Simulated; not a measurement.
# CdAu: the cost of one run

Method: DFT PBEsol, scalar-relativistic, plane waves, PAW.

The COD cell was measured well above room temperature, so it is larger than a cold one.

1 further run of the same task is left out (set aside as unsound or not needed).

### 1 Starting point

The structure is cubic, space group Pm-3m (No. 221). The conventional cell has a = 3.318 Å, b = 3.318 Å, c = 3.318 Å, α = 90.00°, β = 90.00°, γ = 90.00°. Cd (site symmetry m-3m) is surrounded by 8 Au at 2.87 Å. Au (site symmetry m-3m) has 8 Cd at 2.87 Å as nearest neighbours.

Coordinates:

```cif
data_structure
_symmetry_space_group_name_H-M 'Pm-3m'
_symmetry_Int_Tables_number 221
_cell_length_a 3.3184
_cell_length_b 3.3184
_cell_length_c 3.3184
_cell_angle_alpha 90.000
_cell_angle_beta 90.000
_cell_angle_gamma 90.000
_cell_volume 36.54
loop_
_atom_site_label
_atom_site_type_symbol
_atom_site_symmetry_multiplicity
_atom_site_Wyckoff_symbol
_atom_site_fract_x
_atom_site_fract_y
_atom_site_fract_z
_atom_site_occupancy
Cd1 Cd 1 b 0.50000 0.50000 0.50000 1
Au1 Au 1 a 0.00000 0.00000 0.00000 1
```

It is the result of an earlier relaxation at this level (volume 18.27 Å³/atom; gap on the mesh: none (metal)).

### 2 The cell under 3 GPa

What is minimised here is the enthalpy; the energy can go up as the cell is squeezed.

input.yaml reads:

```yaml
crystal:
  lattice:
    - [3.3183886076, 0.0, 0.0]
    - [0.0, 3.3183886076, 0.0]
    - [0.0, 0.0, 3.3183886076]
  atoms:
    - { symbol: Cd, position: [0.5, 0.5, 0.5] }
    - { symbol: Au, position: [0.0, 0.0, 0.0] }
basis:
  ecutwfc: 420
kpoints:
  mp_grid: { grid: [12, 12, 12] }
hamiltonian:
  xc: pbesol
scf:
  occupations: { method: fermi_dirac, width: 0.15 }
output:
  forces: true
  stress: true
  eigenvalues: true
relax:
  adjacent_minimum: "off"
  f_tol: 0.001
  max_steps: 60
  cell: { stress_tol: 0.02, p_target: 3.0 }
```

Run with:

```console
$ dft run input.yaml --threads 1 --pin off --max-ram 3072MiB --backend cpu --events-out ev --progress --plain --runs-dir out
```

Q: Estimate wall time and peak memory on 1 thread of Arm Neoverse V1, shared host.

About 26 s, with a peak of 0.36 GiB.
